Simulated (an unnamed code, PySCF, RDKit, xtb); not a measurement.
# Solving SnSiHCl2F, step by step, part 2 of 2

Only the formula SnSiHCl2F is given. Aim: find the structure of lowest free energy at 298.15 K, then its properties.

xtb, the unnamed code and PySCF; isolated molecules. Earlier steps stand in the parts before.

## (7) After refinement

```
label     spin  r2SCAN-D4/def2-SVP (kcal/mol)  B3LYP-D3(BJ)/def2-SVP, relaxed (kcal/mol)  time                   note
c213a  singlet                            4.4                                        0.0  40 s  same minimum as c355a
c355a  singlet                            0.0                                        0.0  54 s                       
c650b  singlet                            0.2                                        0.0  53 s  same minimum as c355a
```

c213a: Bond lengths: Cl1–Si4 2.148 Å, F3–Si4 1.633 Å, Cl2–Sn5 2.423 Å, Si4–Sn5 2.651 Å, Si4–H6 1.489 Å. Angles: Cl1–Si4–F3 106.2°, Cl1–Si4–Sn5 81.5°, F3–Si4–Sn5 120.6°, Cl2–Sn5–Si4 88.9°, Cl1–Si4–H6 106.0°, F3–Si4–H6 106.4°, Sn5–Si4–H6 128.3°.

c355a: Bond lengths: Cl2–Si4 2.148 Å, F3–Si4 1.633 Å, Cl1–Sn5 2.423 Å, Si4–Sn5 2.651 Å, Si4–H6 1.489 Å. Angles: Cl2–Si4–F3 106.2°, Cl2–Si4–Sn5 81.5°, F3–Si4–Sn5 120.5°, Cl1–Sn5–Si4 88.9°, Cl2–Si4–H6 106.0°, F3–Si4–H6 106.4°, Sn5–Si4–H6 128.4°.

c650b: Bond lengths: Cl1–Si4 2.148 Å, F3–Si4 1.633 Å, Cl2–Sn5 2.423 Å, Si4–Sn5 2.651 Å, Si4–H6 1.489 Å. Angles: Cl1–Si4–F3 106.2°, Cl1–Si4–Sn5 81.5°, F3–Si4–Sn5 120.6°, Cl2–Sn5–Si4 88.9°, Cl1–Si4–H6 106.0°, F3–Si4–H6 106.4°, Sn5–Si4–H6 128.4°.

## (8) Vibrations and thermal terms

The lowest few in one piece go on as finalists. Harmonic vibrations at B3LYP-D3(BJ)/def2-SVP test each finalist and give the zero-point energy and the thermal terms. The first, c355a:

Input file input.yaml:

```yaml
crystal:
  periodic: [false, false, false]
  atoms:
    - {symbol: Cl, position_ang: [-0.373418, 2.162671, -1.436712]}
    - {symbol: Cl, position_ang: [0.720008, -1.141385, -3.490119]}
    - {symbol: F, position_ang: [0.635540, -2.825909, -0.960993]}
    - {symbol: Si, position_ang: [0.663563, -1.239155, -1.344648]}
    - {symbol: Sn, position_ang: [-1.595225, 0.091557, -1.737466]}
    - {symbol: H, position_ang: [1.976365, -0.715267, -0.874864]}
basis:
  gaussian:
    orbitals: def2-SVP
hamiltonian:
  xc: {name: B3LYP}
  dispersion: d3bj
scf:
  lower_state_search: off
phonons: {}
```

Command:

```console
$ dft run input.yaml --threads 1 --pin off --max-ram 2610MiB --events-out events.jsonl --progress --plain --runs-dir runs
```

Output (excerpt; [...] marks lines left out):

```text
Warning: RAYON_NUM_THREADS=1 ignored (pool sized by the plan → 1); use --threads N
Functional definition: B3LYP
  name "B3LYP"
[...]
1080 factors; integrals over basis functions are off by at most 4.3e-4 eV
[...]
mean field -41482.35723116 eV, -1524.4485104935 hartree, gradient 1.6e-6 eV, S^2 0.000000; 0 other end points of the search recorded, 0 dependent functions left out
[...]
Atom 4 at    -1.595225     0.091557    -1.737466 Å, force     0.001053     0.001669     0.000393 eV/Å
Atom 5 at     1.976365    -0.715267    -0.874864 Å, force    -0.000887     0.000436    -0.001304 eV/Å
Dipole moment:    -0.444145    -0.103195     0.183792 e Å
Vibrations: 45.63 55.54 66.89 141.29 229.01 315.57 339.94 459.69 695.35 811.00 883.08 2220.62 cm⁻¹, zero-point energy 0.388295 eV
Checks for a lower state left out: stability, starts, cluster_reference, orbital_swaps, neighbouring_geometries, increment
```

Wall time 77 s (1 thread of Intel Xeon 6975P-C (Granite Rapids), shared host).

## (9) Zero-point energy and free-energy terms

At 298.15 K and 1 atm, ideal gas, rigid rotor and harmonic oscillator:

```
label               SMILES     spin  point group  lowest mode (cm⁻¹)  zero-point (kcal/mol)  G − E (kcal/mol)
c355a  F[Si@H](Cl)[Sn][Cl]  singlet           C1                  46                    9.0             -14.3
```

Chiral structures get −RT ln 2 for their mirror image.

## (10) The final energy

Each finalist gets a single point at CCSD(T)/def2-SVP + MP2/def2-TZVPP - MP2/def2-SVP.

c355a, CCSD(T)/def2-SVP:

input.yaml, as its differences from that of step 8:

```diff
@@ -12,7 +12,4 @@
     orbitals: def2-SVP
-hamiltonian:
-  xc: {name: B3LYP}
-  dispersion: d3bj
-scf:
-  lower_state_search: off
-phonons: {}
+correlation:
+  method: ccsd_t
+  frozen_orbitals: {F: 1, Cl: 5, Sn: 4, H: 0, Si: 5}
```

Command:

```console
$ dft run input.yaml --threads 1 --pin off --max-ram 2610MiB --events-out events.jsonl --progress --plain --runs-dir runs
```

Output (excerpt; [...] marks lines left out):

```text
Warning: RAYON_NUM_THREADS=1 ignored (pool sized by the plan → 1); use --threads N
Functional definition: HF
  name "HF"
[...]
1004 factors; integrals over basis functions are off by at most 9.8e-4 eV
[...]
mean field -41388.33457621 eV, -1520.9932416550 hartree, gradient 1.7e-6 eV, S^2 0.000000; 0 other end points of the search recorded, 0 dependent functions left out
20 core orbitals not correlated: weight in the atoms' cores, before any rotation towards them, 1.000 or more for the frozen orbitals, at most 0.000 for the correlated occupied ones
reference -41388.33457621 eV, -1520.9932416550 hartree; 20, 20 occupied and 59, 59 virtual orbitals, 1004 factors
second order -16.96367118 eV of doubles, -0.00000000 eV of singles
cycle   1  -17.68907501 eV  change   -7.3e-1 eV  update   1.1e-1
[...]
cycle  11  -18.21726989 eV  change    1.3e-5 eV  update   2.5e-5
perturbative correction -0.44374491 eV, -0.0163073248 hartree
Total energy: -41406.99559102 eV, -1521.6790213002 hartree
```

Run time: 9.9 s. Hardware: 1 thread of Intel Xeon 6975P-C (Granite Rapids), shared host.

## (11) c355a at MP2/def2-TZVPP

input.yaml, as its differences from that of step 10:

```diff
@@ -1 +1,3 @@
+basis:
+  gaussian: {orbitals: def2-TZVPP}
 crystal:
@@ -9,7 +11,2 @@
     - {symbol: H, position_ang: [1.976365, -0.715267, -0.874864]}
-basis:
-  gaussian:
-    orbitals: def2-SVP
-correlation:
-  method: ccsd_t
-  frozen_orbitals: {F: 1, Cl: 5, Sn: 4, H: 0, Si: 5}
+correlation: {method: mp2, frozen_orbitals: {F: 1, Cl: 5, Sn: 4, H: 0, Si: 5}}
```

Command:

```console
$ dft run input.yaml --threads 1 --pin off --max-ram 2610MiB --events-out events.jsonl --progress --plain --runs-dir runs
```

Output (excerpt; [...] marks lines left out):

```text
Warning: RAYON_NUM_THREADS=1 ignored (pool sized by the plan → 1); use --threads N
[... 2 set-up lines as earlier in the session ...]
[...]
1509 factors; integrals over basis functions are off by at most 1.1e-3 eV
[...]
mean field -41403.62523240 eV, -1521.5551629055 hartree, gradient 2.0e-6 eV, S^2 0.000000; 0 other end points of the search recorded, 0 dependent functions left out
20 core orbitals not correlated: weight in the atoms' cores, before any rotation towards them, 1.000 or more for the frozen orbitals, at most 0.000 for the correlated occupied ones
reference -41403.62523240 eV, -1521.5551629055 hartree; 20, 20 occupied and 181, 181 virtual orbitals, 1509 factors
second order -28.40201830 eV of doubles, -0.00000000 eV of singles
Total energy: -41432.02725069 eV, -1522.5989178263 hartree
```

Run time: 7.8 s. Hardware: 1 thread of Intel Xeon 6975P-C (Granite Rapids), shared host.

## (12) Putting it together

Energies in kcal/mol from c355a; G adds the thermal terms to the CCSD(T)/def2-SVP + MP2/def2-TZVPP - MP2/def2-SVP energy. The columns left of the relaxed level are at the tight-binding geometries.

```
label               SMILES     spin  GFN2-xTB  HF/STO-3G  r2SCAN-D4/def2-SVP  B3LYP-D3(BJ)/def2-SVP  HF/def2-SVP  MP2/def2-SVP  CCSD(T)/def2-SVP + MP2/def2-TZVPP - MP2/def2-SVP    G  share at equilibrium     T1
c355a  F[Si@H](Cl)[Sn][Cl]  singlet       0.0        0.0                 0.0                    0.0          0.0           0.0                                               0.0  0.0               100.0 %  0.013
```

Lowest found: c355a, `F[Si@H](Cl)[Sn][Cl]`, a singlet of point group C1. Bond lengths: Cl2–Si4 2.148 Å, F3–Si4 1.633 Å, Cl1–Sn5 2.423 Å, Si4–Sn5 2.651 Å, Si4–H6 1.489 Å. Angles: Cl2–Si4–F3 106.2°, Cl2–Si4–Sn5 81.5°, F3–Si4–Sn5 120.5°, Cl1–Sn5–Si4 88.9°, Cl2–Si4–H6 106.0°, F3–Si4–H6 106.4°, Sn5–Si4–H6 128.4°.

```xyz
6

Cl   -0.3734    2.1627   -1.4367
Cl    0.7200   -1.1414   -3.4901
F     0.6355   -2.8259   -0.9610
Si    0.6636   -1.2392   -1.3446
Sn   -1.5952    0.0916   -1.7375
H     1.9764   -0.7153   -0.8749
```

## (13) Density, orbitals and dipole (PBE0/def2-TZVPD)

Input file input.yaml:

```yaml
crystal:
  periodic: [false, false, false]
  atoms:
    - symbol: Cl
      position_ang: [-0.373418, 2.162671, -1.436712]
    - symbol: Cl
      position_ang: [0.720008, -1.141385, -3.490119]
    - symbol: F
      position_ang: [0.635540, -2.825909, -0.960993]
    - symbol: Si
      position_ang: [0.663563, -1.239155, -1.344648]
    - symbol: Sn
      position_ang: [-1.595225, 0.091557, -1.737466]
    - symbol: H
      position_ang: [1.976365, -0.715267, -0.874864]
basis:
  gaussian: {orbitals: def2-TZVPD}
magnetization: {spin_polarized: false}
hamiltonian: {xc: {name: PBE0}}
output: {forces: true, orbitals: {seedname: orbitals}}
```

Command:

```console
$ dft run input.yaml --threads 1 --pin off --max-ram 2610MiB --events-out events.jsonl --progress --plain --runs-dir runs
```

Output (excerpt; [...] marks lines left out):

```text
Warning: RAYON_NUM_THREADS=1 ignored (pool sized by the plan → 1); use --threads N
Functional definition: PBE0
  name "PBE0"
[...]
1648 factors; their error is unknown
[...]
mean field -41480.49508959 eV, -1524.3800780528 hartree, gradient 4.8e-5 eV, S^2 0.000000; 0 other end points of the search recorded, 0 dependent functions left out
[...]
reference -41480.49514452 eV, -1524.3800800716 hartree; 40, 40 occupied and 200, 200 virtual orbitals, 1648 factors
[...]
Atom 1 at     0.720008    -1.141385    -3.490119 Å, force    -0.025191    -0.014074     0.479703 eV/Å
Atom 2 at     0.635540    -2.825909    -0.960993 Å, force     0.041137     0.890225    -0.216782 eV/Å
Atom 3 at     0.663563    -1.239155    -1.344648 Å, force    -0.092874    -0.742573    -0.232139 eV/Å
Atom 4 at    -1.595225     0.091557    -1.737466 Å, force     0.401127     0.305787     0.065760 eV/Å
Atom 5 at     1.976365    -0.715267    -0.874864 Å, force    -0.086373    -0.054221    -0.038789 eV/Å
Dipole moment:    -0.455167    -0.145296     0.164451 e Å
```

Run time: 12 s. Hardware: 1 thread of Intel Xeon 6975P-C (Granite Rapids), shared host; peak memory 0.86 GiB.

## (14) Frequencies after a tight-binding relaxation (GFN2-xTB)

Input file start.xyz:

```xyz
6
c355a
Cl    -0.373418     2.162671    -1.436712
Cl     0.720008    -1.141385    -3.490119
F      0.635540    -2.825909    -0.960993
Si     0.663563    -1.239155    -1.344648
Sn    -1.595225     0.091557    -1.737466
H      1.976365    -0.715267    -0.874864
```

Command:

```console
$ xtb start.xyz --gfn 2 --ohess tight
```

Output (excerpt; [...] marks lines left out):

```text
[...]
         ::                     SUMMARY                     ::
         :::::::::::::::::::::::::::::::::::::::::::::::::::::
         :: total energy             -18.375899245341 Eh    ::
         :: gradient norm              0.000205929051 Eh/a0 ::
         :: HOMO-LUMO gap              3.162187707739 eV    ::
         ::.................................................::
         :: SCC energy               -18.396964418333 Eh    ::
         :: -> isotropic ES            0.022297627817 Eh    ::
         :: -> anisotropic ES         -0.004404184916 Eh    ::
         :: -> anisotropic XC         -0.009201593420 Eh    ::
         :: -> dispersion             -0.006373861185 Eh    ::
         :: repulsion energy           0.021065172992 Eh    ::
         :: add. restraining           0.000000000000 Eh    ::
         :: total charge              -0.000000000000 e     ::
         :::::::::::::::::::::::::::::::::::::::::::::::::::::
[...]
          | TOTAL ENERGY              -18.375899245365 Eh   |
          | TOTAL ENTHALPY            -18.354064434761 Eh   |
          | TOTAL FREE ENERGY         -18.399552018956 Eh   |
          | GRADIENT NORM               0.000205386987 Eh/α |
[...]
```

## (15) Electronic excitations (TD-B3LYP/def2-SVPD)

An in-house driver calls PySCF's response routines at TD-B3LYP/def2-SVPD; it has no typed input.

Output:

```text
coarse grid: 34848 points
cycle   1  E = -1520.9298728375  dE = -1.919e+01  |g| = 3.142e+00  |ddm| = 9.893e+00
cycle   2  E = -1457.8514223233  dE =  6.308e+01  |g| = 8.109e+00  |ddm| = 2.446e+01
cycle   3  E = -1524.0529961834  dE = -6.620e+01  |g| = 1.317e+00  |ddm| = 2.327e+01
cycle   4  E = -1523.5330312939  dE =  5.200e-01  |g| = 1.730e+00  |ddm| = 2.826e+00
cycle   5  E = -1524.3914233772  dE = -8.584e-01  |g| = 5.043e-01  |ddm| = 1.675e+00
cycle   6  E = -1524.4180357198  dE = -2.661e-02  |g| = 4.321e-01  |ddm| = 1.139e+00
cycle   7  E = -1524.4801251598  dE = -6.209e-02  |g| = 6.699e-02  |ddm| = 6.007e-01
cycle   8  E = -1524.4810903277  dE = -9.652e-04  |g| = 3.103e-02  |ddm| = 1.249e-01
cycle   9  E = -1524.4813328448  dE = -2.425e-04  |g| = 7.867e-03  |ddm| = 4.452e-02
cycle  10  E = -1524.4813491965  dE = -1.635e-05  |g| = 2.784e-03  |ddm| = 1.348e-02
cycle  11  E = -1524.4813517723  dE = -2.576e-06  |g| = 5.551e-04  |ddm| = 4.867e-03
final grid: 66440 points
cycle  12  E = -1524.4812878850  dE =  2.227e-08  |g| = 7.279e-04  |ddm| = 2.594e-03
cycle  13  E = -1524.4812876740  dE =  2.110e-07  |g| = 1.080e-03  |ddm| = 2.587e-03
cycle  14  E = -1524.4812880674  dE = -3.934e-07  |g| = 8.619e-05  |ddm| = 1.539e-03
cycle  15  E = -1524.4812880698  dE = -2.389e-09  |g| = 9.202e-06  |ddm| = 1.215e-04
cycle  16  E = -1524.4812880698  dE = -3.865e-11  |g| = 3.023e-06  |ddm| = 2.199e-05
converged SCF energy = -1524.4812880698

Static polarisability (au): isotropic 101.977, principal 86.624 99.242 120.066

Singlet excitations
state   eV       nm        f      main configurations
  1   2.5953    477.7   0.00056   H->L 0.99
  2   4.1406    299.4   0.00678   H->L+1 0.96
  3   4.4938    275.9   0.00335   H-2->L 0.52, H-3->L 0.27, H-1->L 0.19
  4   4.6107    268.9   0.03372   H-1->L 0.68, H-2->L 0.27
  5   4.7496    261.0   0.01575   H-3->L 0.68, H-2->L 0.18
  6   5.2434    236.5   0.01001   H-4->L 0.89
  7   5.3340    232.4   0.20902   H->L+2 0.72
  8   5.6233    220.5   0.00920   H-5->L 0.53, H->L+3 0.46

Triplet excitations (Tamm-Dancoff, eV): 2.0177 3.5406 3.9719
```

The roots found:

```
excited state  energy (eV)  strength
            1        2.595    0.0006
            2        4.141    0.0068
            3        4.494    0.0034
            4        4.611    0.0337
            5        4.750    0.0158
            6        5.243    0.0100
            7        5.334    0.2090
            8        5.623    0.0092
```

## (16) The cation at the same geometry (PBE0/def2-TZVPD)

Input file input.yaml:

```yaml
crystal:
  periodic: [false, false, false]
  atoms:
    - {symbol: Cl, position_ang: [-0.373418, 2.162671, -1.436712]}
    - {symbol: Cl, position_ang: [0.720008, -1.141385, -3.490119]}
    - {symbol: F, position_ang: [0.635540, -2.825909, -0.960993]}
    - {symbol: Si, position_ang: [0.663563, -1.239155, -1.344648]}
    - {symbol: Sn, position_ang: [-1.595225, 0.091557, -1.737466]}
    - {symbol: H, position_ang: [1.976365, -0.715267, -0.874864]}
basis:
  gaussian:
    orbitals: def2-TZVPD
magnetization:
  spin_polarized: true
  initial_magnetization: 1
total_charge: 1
hamiltonian:
  xc: pbe0
```

Command:

```console
$ dft run input.yaml --threads 1 --pin off --max-ram 2610MiB --events-out events.jsonl --progress --plain --runs-dir runs
```

Output (excerpt; [...] marks lines left out):

```text
Warning: RAYON_NUM_THREADS=1 ignored (pool sized by the plan → 1); use --threads N
[... 2 set-up lines as earlier in the session ...]
[...]
1648 factors; their error is unknown
[...]
mean field -41471.69595110 eV, -1524.0567156777 hartree, gradient 4.3e-5 eV, S^2 0.758053; 0 other end points of the search recorded, 0 dependent functions left out
reference -41471.69601104 eV, -1524.0567178805 hartree; 40, 39 occupied and 200, 201 virtual orbitals, 1648 factors
Total energy: -41471.69601104 eV, -1524.0567178805 hartree
```

Run time: 21 s. Hardware: 1 thread of Intel Xeon 6975P-C (Granite Rapids), shared host; peak memory 0.75 GiB.

Difference from the parent: 8.80 eV.

## (17) The anion at the same geometry (PBE0/def2-TZVPD)

Input file input.yaml:

```yaml
crystal:
  periodic: [false, false, false]
  atoms:
    - symbol: Cl
      position_ang: [-0.373418, 2.162671, -1.436712]
    - symbol: Cl
      position_ang: [0.720008, -1.141385, -3.490119]
    - symbol: F
      position_ang: [0.635540, -2.825909, -0.960993]
    - symbol: Si
      position_ang: [0.663563, -1.239155, -1.344648]
    - symbol: Sn
      position_ang: [-1.595225, 0.091557, -1.737466]
    - symbol: H
      position_ang: [1.976365, -0.715267, -0.874864]
basis:
  gaussian:
    orbitals: def2-TZVPD
total_charge: -1
magnetization:
  spin_polarized: true
  initial_magnetization: 1
hamiltonian:
  xc: {name: PBE0}
scf:
  lower_state_search: off
```

Command:

```console
$ dft run input.yaml --threads 1 --pin off --max-ram 2610MiB --events-out events.jsonl --progress --plain --runs-dir runs
```

Output (excerpt; [...] marks lines left out):

```text
Warning: RAYON_NUM_THREADS=1 ignored (pool sized by the plan → 1); use --threads N
[... 2 set-up lines as earlier in the session ...]
[...]
1648 factors; their error is unknown
[...]
mean field -41482.02876617 eV, -1524.4364396278 hartree, gradient 7.9e-6 eV, S^2 0.754423; 0 other end points of the search recorded, 0 dependent functions left out
reference -41482.02881199 eV, -1524.4364413117 hartree; 41, 40 occupied and 199, 200 virtual orbitals, 1648 factors
Total energy: -41482.02881199 eV, -1524.4364413117 hartree
Checks for a lower state left out: stability, starts, cluster_reference, orbital_swaps, neighbouring_geometries, increment
```

Wall time 14 s (1 thread of Intel Xeon 6975P-C (Granite Rapids), shared host); peak memory 0.71 GiB.

Parent less the species with the added electron: 1.53 eV.

## (18) The triplet at the same geometry (PBE0/def2-TZVPD)

Input file input.yaml:

```yaml
basis:
  gaussian: {orbitals: def2-TZVPD}
crystal:
  periodic: [false, false, false]
  atoms:
    - {symbol: Cl, position_ang: [-0.373418, 2.162671, -1.436712]}
    - {symbol: Cl, position_ang: [0.720008, -1.141385, -3.490119]}
    - {symbol: F, position_ang: [0.635540, -2.825909, -0.960993]}
    - {symbol: Si, position_ang: [0.663563, -1.239155, -1.344648]}
    - {symbol: Sn, position_ang: [-1.595225, 0.091557, -1.737466]}
    - {symbol: H, position_ang: [1.976365, -0.715267, -0.874864]}
magnetization: {spin_polarized: true, initial_magnetization: 2}
hamiltonian: {xc: pbe0}
```

Command:

```console
$ dft run input.yaml --threads 1 --pin off --max-ram 2610MiB --events-out events.jsonl --progress --plain --runs-dir runs
```

Output (excerpt; [...] marks lines left out):

```text
Warning: RAYON_NUM_THREADS=1 ignored (pool sized by the plan → 1); use --threads N
[... 2 set-up lines as earlier in the session ...]
[...]
1648 factors; their error is unknown
[...]
mean field -41478.45604764 eV, -1524.3051446436 hartree, gradient 2.1e-5 eV, S^2 2.008520; 2 other end points of the search recorded, 0 dependent functions left out
reference -41478.45610244 eV, -1524.3051466575 hartree; 41, 39 occupied and 199, 201 virtual orbitals, 1648 factors
Total energy: -41478.45610244 eV, -1524.3051466575 hartree
```

Run time: 24 s. Hardware: 1 thread of Intel Xeon 6975P-C (Granite Rapids), shared host; peak memory 0.76 GiB.

It lies 2.04 eV above the singlet.

## (19) Results

This closing draws on all 2 parts.

```
                                                        quantity                                                                                value
                                          lowest structure found                                                     F[Si@H](Cl)[Sn][Cl], singlet, C1
                                                          funnel  34 starts, 27 minima at GFN2-xTB, 13 screening runs, 1 rescued, 3 relaxed, 1 ranked
harmonic wavenumbers, lowest and highest (B3LYP-D3(BJ)/def2-SVP)                                                                     46 and 2221 cm⁻¹
                             rotational constants, same geometry                                                       0.06104, 0.02705, 0.02487 cm⁻¹
                                 dipole moment (PBE0/def2-TZVPD)                                                                               2.43 D
                                   HOMO energy (PBE0/def2-TZVPD)                                                                             -6.99 eV
                                   LUMO energy (PBE0/def2-TZVPD)                                                                             -3.15 eV
                                 HOMO–LUMO gap (PBE0/def2-TZVPD)                                                                              3.84 eV
                          lowest excitation (TD-B3LYP/def2-SVPD)                                                                  2.60 eV (f = 0.001)
                    strongest of the states computed, same level                                                                  5.33 eV (f = 0.209)
             lowest triplet excitation, same level, Tamm-Dancoff                                                                              2.02 eV
                                      vertical ionisation energy                                                                              8.80 eV
                                      vertical electron affinity                                                                              1.53 eV
                                   vertical triplet less singlet                                                                             +2.04 eV
```

In words: The search ends on `F[Si@H](Cl)[Sn][Cl]`. Only this structure reached the final ranking, so no rival was compared at the last level. Spin-orbit coupling, which matters for elements this heavy, is left out. One minimum inside the window was never screened. The search is not exhaustive (a finite list of starts, one conformer a finalist), so a lower isomer can't be ruled out. Patterns outside the rules of the enumeration were met only by chance.
